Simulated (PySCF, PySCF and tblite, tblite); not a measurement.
# C₁₀H₁₃N: conformers and averaged spectra

Aim: find the conformers of C₁₀H₁₃N (`c1ccc(N2CCCC2)cc1`), weigh them, and average their properties.

Computed with tblite 0.8.0 (tight binding) and PySCF 2.14.0 (DFT, with response routines of our own); each step states its level. Atoms count from 0 throughout.

## 1. The molecule as given

24 atoms, charge 0, multiplicity 1; geometry from: MMFF94s geometry.

Bonds of the start (Å): C0–C1 1.39, C0–C10 1.40, C0–H11 1.07, C10–H23 1.08, C1–C2 1.39, C1–H12 1.09, C2–C3 1.42, C2–H13 1.09, C3–C9 1.40, C3–N4 1.38, C5–C6 1.52, C5–H14 1.10, C5–H15 1.09, C6–C7 1.51, C6–H16 1.09, C6–H17 1.10, C7–C8 1.53, C7–H18 1.10, C7–H19 1.09, C8–H20 1.09, C8–H21 1.09, C9–C10 1.40, C9–H22 1.09, N4–C5 1.46 and more.

## 2. GFN2-xTB relaxation, conformer 1

Job settings and geometry (Å):

```
{"job": {"xc": "GFN2-xTB", "basis": "xTB", "kind": "relax"}, "charge": 0, "multiplicity": 1}
C      3.642900    -0.022000    -0.064000
C      2.920200    -1.207300    -0.131800
C      1.533500    -1.201800    -0.095000
C      0.788700     0.003200    -0.023600
N     -0.586500     0.001100     0.015500
C     -1.402400     1.193400     0.239200
C     -2.800900     0.644500     0.470000
C     -2.816400    -0.607700    -0.378100
C     -1.412300    -1.183000    -0.196700
C      1.534900     1.180700     0.047500
C      2.937000     1.179000     0.017800
H      4.716400    -0.028000    -0.079800
H      3.449400    -2.157100    -0.174800
H      1.018600    -2.157100    -0.140400
H     -1.072200     1.772900     1.119400
H     -1.382400     1.843100    -0.629700
H     -3.582000     1.359900     0.206200
H     -2.932300     0.368900     1.529700
H     -3.602500    -1.316300    -0.079200
H     -2.979600    -0.342300    -1.427100
H     -1.127800    -1.746700    -1.079600
H     -1.377500    -1.825300     0.686400
H      1.047000     2.153000     0.112100
H      3.474500     2.114800     0.063400
```

Launch:

```sh
$ OMP_NUM_THREADS=1 python ens_run.py task.json out
```

This one command runs the whole study; its stages follow in the order run.

The program printed:

```text
step      E/eV     max force
  0    -842.65517    0.964
  1    -842.69227    0.359
  2    -842.70128    0.255
  3    -842.70958    0.203
  4    -842.71503    0.203
  5    -842.71981    0.165
  6    -842.72477    0.144
  7    -842.72906    0.146
  8    -842.73150    0.099
  9    -842.73256    0.062
 10    -842.73322    0.058
 11    -842.73384    0.058
 12    -842.73435    0.053
 13    -842.73468    0.043
 14    -842.73488    0.026
 15    -842.73488    0.026
 16    -842.73496    0.022
 17    -842.73507    0.013
 18    -842.73510    0.011
 19    -842.73515    0.011
 20    -842.73517    0.012
 21    -842.73519    0.009
 22    -842.73520    0.010
 23    -842.73521    0.007
 24    -842.73522    0.005
 25    -842.73522    0.004
```

Relaxing gained 0.080 eV and moved the atoms by 0.04 Å on average (rms).

## 3. Shieldings, conformer 1: KT3/pcSseg-1 in chloroform

Job settings and geometry (Å):

```
{"job": {"xc": "KT3", "basis": "pcSseg-1", "solvent": "chloroform", "kind": "nmr", "pop": true}, "charge": 0, "multiplicity": 1}
C      3.596214    -0.019061    -0.062367
C      2.884084    -1.204995    -0.123169
C      1.504344    -1.205030    -0.097190
C      0.787798    -0.003154    -0.012333
N     -0.577238     0.004171     0.012034
C     -1.375875     1.187776     0.242138
C     -2.783973     0.645196     0.479142
C     -2.804824    -0.613334    -0.383250
C     -1.395435    -1.170704    -0.192977
C      1.520458     1.190479     0.046843
C      2.900193     1.174868     0.023783
H      4.675461    -0.025195    -0.081566
H      3.410193    -2.147164    -0.187691
H      0.978081    -2.145971    -0.135242
H     -1.004442     1.750018     1.104480
H     -1.357134     1.849219    -0.636593
H     -3.556072     1.361248     0.205411
H     -2.909282     0.378790     1.529264
H     -3.574814    -1.321279    -0.083825
H     -2.962156    -0.345510    -1.428702
H     -1.058420    -1.735545    -1.067727
H     -1.354542    -1.833309     0.684146
H      1.006611     2.137318     0.103729
H      3.439033     2.110931     0.069218
```

The program printed:

```text
coarse grid: 19984 points
cycle   1  E = -450.7323775744  dE =  1.500e+00  |g| = 6.030e-01  |ddm| = 4.805e+00
cycle   2  E = -450.6443657010  dE =  8.801e-02  |g| = 8.377e-01  |ddm| = 1.621e+00
cycle   3  E = -450.8368642444  dE = -1.925e-01  |g| = 1.286e-01  |ddm| = 1.004e+00
cycle   4  E = -450.8400911678  dE = -3.227e-03  |g| = 6.522e-02  |ddm| = 2.044e-01
cycle   5  E = -450.8412640734  dE = -1.173e-03  |g| = 1.011e-02  |ddm| = 8.323e-02
cycle   6  E = -450.8412821948  dE = -1.812e-05  |g| = 5.707e-03  |ddm| = 1.493e-02
cycle   7  E = -450.8412901813  dE = -7.986e-06  |g| = 9.236e-04  |ddm| = 6.133e-03
final grid: 192912 points
cycle   8  E = -450.8245910124  dE = -3.737e-04  |g| = 6.107e-03  |ddm| = 1.338e-01
cycle   9  E = -450.8245751937  dE =  1.582e-05  |g| = 1.007e-02  |ddm| = 1.466e-02
cycle  10  E = -450.8245974630  dE = -2.227e-05  |g| = 2.122e-03  |ddm| = 1.179e-02
cycle  11  E = -450.8245984549  dE = -9.919e-07  |g| = 7.626e-04  |ddm| = 2.860e-03
cycle  12  E = -450.8245986042  dE = -1.493e-07  |g| = 2.501e-04  |ddm| = 9.919e-04
cycle  13  E = -450.8245986205  dE = -1.635e-08  |g| = 8.375e-05  |ddm| = 3.484e-04
cycle  14  E = -450.8245986225  dE = -1.919e-09  |g| = 1.607e-05  |ddm| = 9.657e-05
cycle  15  E = -450.8245986225  dE = -5.730e-11  |g| = 6.081e-06  |ddm| = 1.850e-05
converged SCF energy = -450.8245986225

GIAO shielding tensors (ppm)
atom      isotropic    diamagn.    paramagn.     s11        s22        s33       span
  0 C       76.443     252.727    -176.285    -17.424     73.504    173.248    190.672
  1 C       62.732     250.585    -187.853    -38.709     56.136    170.768    209.478
  2 C       80.128     254.386    -174.258     -1.492     74.283    167.592    169.084
  3 C       47.021     250.013    -202.991    -16.827     14.063    143.828    160.655
  4 N      165.199     334.240    -169.042    119.950    135.134    240.512    120.561
  5 C      134.870     245.433    -110.564    112.374    131.994    160.242     47.868
  6 C      153.941     252.488     -98.547    132.554    163.616    165.652     33.099
  7 C      153.959     252.495     -98.535    132.591    163.615    165.672     33.081
  8 C      134.834     245.453    -110.619    112.298    131.972    160.233     47.935
  9 C       80.163     254.372    -174.209     -1.441     74.307    167.624    169.065
 10 C       62.728     250.587    -187.860    -38.717     56.130    170.770    209.486
 11 H       25.177      29.266      -4.090     21.992     26.701     26.838      4.846
 12 H       24.544      30.169      -5.624     21.164     25.189     27.280      6.116
 13 H       25.317      35.125      -9.809     20.364     24.701     30.884     10.520
 14 H       28.306      31.986      -3.679     23.396     28.072     33.450     10.054
 15 H       28.285      31.938      -3.652     23.159     26.724     34.974     11.815
 16 H       29.521      28.562       0.959     24.939     27.011     36.612     11.673
 17 H       29.701      31.291      -1.590     25.340     27.698     36.064     10.724
 18 H       29.522      28.565       0.957     24.940     27.012     36.613     11.673
 19 H       29.702      31.297      -1.594     25.341     27.701     36.066     10.725
 20 H       28.307      32.001      -3.694     23.399     28.083     33.439     10.039
 21 H       28.281      31.940      -3.659     23.152     26.718     34.972     11.819
 22 H       25.317      35.117      -9.800     20.365     24.708     30.878     10.513
 23 H       24.544      30.165      -5.621     21.165     25.190     27.278      6.113
```

Run time: 52 s. Hardware: 1 thread of Arm Neoverse V1, shared host; peak memory 1.1 GiB.

Key values: HOMO -4.45 eV, LUMO -0.76 eV; dipole 3.20 D.

## 4. Single-point energy, conformer 1: B3LYP/def2-SVP in chloroform

Changed since step 3:

```diff
@@ -1,2 +1,2 @@
-{"job": {"xc": "KT3", "basis": "pcSseg-1", "solvent": "chloroform", "kind": "nmr", "pop": true}, "charge": 0, "multiplicity": 1}
+{"job": {"xc": "B3LYP", "basis": "def2-SVP", "solvent": "chloroform", "kind": "sp"}, "charge": 0, "multiplicity": 1}
 C      3.596214    -0.019061    -0.062367
```

The program printed:

```text
coarse grid: 19984 points
cycle   1  E = -443.1741380480  dE =  1.728e+00  |g| = 4.734e-01  |ddm| = 6.205e+00
cycle   2  E = -443.1624059031  dE =  1.173e-02  |g| = 5.369e-01  |ddm| = 1.344e+00
cycle   3  E = -443.2391292595  dE = -7.672e-02  |g| = 8.698e-02  |ddm| = 6.619e-01
cycle   4  E = -443.2404910425  dE = -1.362e-03  |g| = 4.803e-02  |ddm| = 1.615e-01
cycle   5  E = -443.2410863246  dE = -5.953e-04  |g| = 8.188e-03  |ddm| = 6.496e-02
cycle   6  E = -443.2411009166  dE = -1.459e-05  |g| = 2.908e-03  |ddm| = 1.139e-02
cycle   7  E = -443.2411029666  dE = -2.050e-06  |g| = 2.859e-04  |ddm| = 3.375e-03
final grid: 192912 points
cycle   8  E = -443.3277913127  dE = -8.377e-05  |g| = 6.584e-03  |ddm| = 6.816e-02
cycle   9  E = -443.3277884513  dE =  2.861e-06  |g| = 7.481e-03  |ddm| = 1.678e-02
cycle  10  E = -443.3278032529  dE = -1.480e-05  |g| = 7.012e-04  |ddm| = 8.971e-03
cycle  11  E = -443.3278033518  dE = -9.890e-08  |g| = 3.214e-04  |ddm| = 1.067e-03
cycle  12  E = -443.3278033737  dE = -2.188e-08  |g| = 8.823e-05  |ddm| = 3.724e-04
cycle  13  E = -443.3278033753  dE = -1.618e-09  |g| = 2.813e-05  |ddm| = 1.345e-04
cycle  14  E = -443.3278033755  dE = -1.910e-10  |g| = 6.391e-06  |ddm| = 3.989e-05
converged SCF energy = -443.3278033755
```

Wall time 25 s (1 thread of Arm Neoverse V1, shared host); peak memory 0.95 GiB.

Key values: HOMO -5.10 eV, LUMO 0.05 eV; dipole 2.97 D.

## 5. Boltzmann average: properties at KT3/pcSseg-1 in chloroform

Job settings and geometry (Å):

```
{"job": {"study": "conf", "smiles": "c1ccc(N2CCCC2)cc1", "search": {"seed": 3114, "n_embed": 90, "ff_keep": 18, "window": 3.0, "nmax": 7, "temps": [200, 250, 298.15, 350, 400], "t_ref": 298.15, "order": 0.002}, "level": {"nmr": {"xc": "KT3", "basis": "pcSseg-1", "solvent": "chloroform"}, "sp": {"xc": "B3LYP", "basis": "def2-SVP", "solvent": "chloroform"}}, "kind": "conf"}, "charge": 0, "multiplicity": 1}
C      3.596214    -0.019061    -0.062367
C      2.884084    -1.204995    -0.123169
C      1.504344    -1.205030    -0.097190
C      0.787798    -0.003154    -0.012333
N     -0.577238     0.004171     0.012034
C     -1.375875     1.187776     0.242138
C     -2.783973     0.645196     0.479142
C     -2.804824    -0.613334    -0.383250
C     -1.395435    -1.170704    -0.192977
C      1.520458     1.190479     0.046843
C      2.900193     1.174868     0.023783
H      4.675461    -0.025195    -0.081566
H      3.410193    -2.147164    -0.187691
H      0.978081    -2.145971    -0.135242
H     -1.004442     1.750018     1.104480
H     -1.357134     1.849219    -0.636593
H     -3.556072     1.361248     0.205411
H     -2.909282     0.378790     1.529264
H     -3.574814    -1.321279    -0.083825
H     -2.962156    -0.345510    -1.428702
H     -1.058420    -1.735545    -1.067727
H     -1.354542    -1.833309     0.684146
H      1.006611     2.137318     0.103729
H      3.439033     2.110931     0.069218
```

The program printed:

```text
conformer  sym    E(xTB)   E(DFT)   G(298.15 K)  weight  dipole/D
    1     C2      0.000    0.000    0.000   1.0000    2.974

mean shielding (ppm) by class
class atoms           200 K      250 K   298.15 K      350 K      400 K
  0 C  0             76.443     76.443     76.443     76.443     76.443
  1 C  1,10           62.73      62.73      62.73      62.73      62.73
  2 C  2,9           80.145     80.145     80.145     80.145     80.145
  3 C  3             47.021     47.021     47.021     47.021     47.021
  4 N  4            165.199    165.199    165.199    165.199    165.199
  5 C  5,8          134.852    134.852    134.852    134.852    134.852
  6 C  6,7           153.95     153.95     153.95     153.95     153.95
  7 H  11            25.177     25.177     25.177     25.177     25.177
  8 H  12,23         24.544     24.544     24.544     24.544     24.544
  9 H  13,22         25.317     25.317     25.317     25.317     25.317
 10 H  14,15,20      28.295     28.295     28.295     28.295     28.295
 11 H  16,17,18      29.611     29.611     29.611     29.611     29.611
```

The search (ETKDG and KDG, MMFF94s, GFN2-xTB) embedded 90 structures, kept 1 distinct ones after the force field and 1 after xTB; 1 was carried on (window 3.0 kcal/mol at the search's own energies). Energies: B3LYP/def2-SVP in chloroform with D3(BJ).

The conformers at 298 K:

```
no.  group  mirror pair  ΔE xTB  ΔE DFT    ΔG  weight (%)  μ (D)  C2–C3–N4–C5 (°)     A, B, C (GHz)
  1     C2          yes    0.00    0.00  0.00       100.0   2.97              173  3.16, 0.67, 0.57
```

Energies in kcal/mol. ΔG holds xTB vibrations and rotation, symmetry numbers and mirror pairs.

Shifts against references run at the same level ($^{1}$H TMS 31.75, $^{13}$C TMS 185.3 ppm of shielding), by class of atoms, at 298 K:

```
             atoms                         environment    average
                C3    aromatic carbon bearing nitrogen      138.3
           C1, C10                         aromatic CH      122.6
                C0                         aromatic CH      108.9
            C2, C9                         aromatic CH      105.2
            C5, C8                 sp3 CH2 bonded to N       50.4
            C6, C7                   sp3 CH2 in a ring       31.4
          H12, H23          hydrogen on an aromatic CH       7.20
               H11          hydrogen on an aromatic CH       6.57
          H13, H22          hydrogen on an aromatic CH       6.43
H14, H15, H20, H21  hydrogen on an sp3 CH2 bonded to N       3.45
H16, H17, H18, H19    hydrogen on an sp3 CH2 in a ring       2.13
                N4               aniline-type nitrogen  165.2 (σ)
```

Effective distances for nuclear Overhauser effects, ⟨r⁻⁶⟩^(−1/6) over all pairs of two classes (Å): H11···H12 2.47; H13···H14 2.65; H12···H13 2.72; H14···H16 2.79.

## 6. What came out

```
                                             quantity                                                 value
                                           conformers  1; the first in weight is no. 1 (C2), 100 % at 298 K
                              root-mean-square dipole                                                2.97 D
averaged $^{13}$C shifts (KT3/pcSseg-1 in chloroform)            138.3, 122.6, 108.9, 105.2, 50.4, 31.4 ppm
 averaged $^{1}$H shifts (KT3/pcSseg-1 in chloroform)                      7.20, 6.57, 6.43, 3.45, 2.13 ppm
```

**Reading.** The search found one conformer in the window, so the averages are its own values.
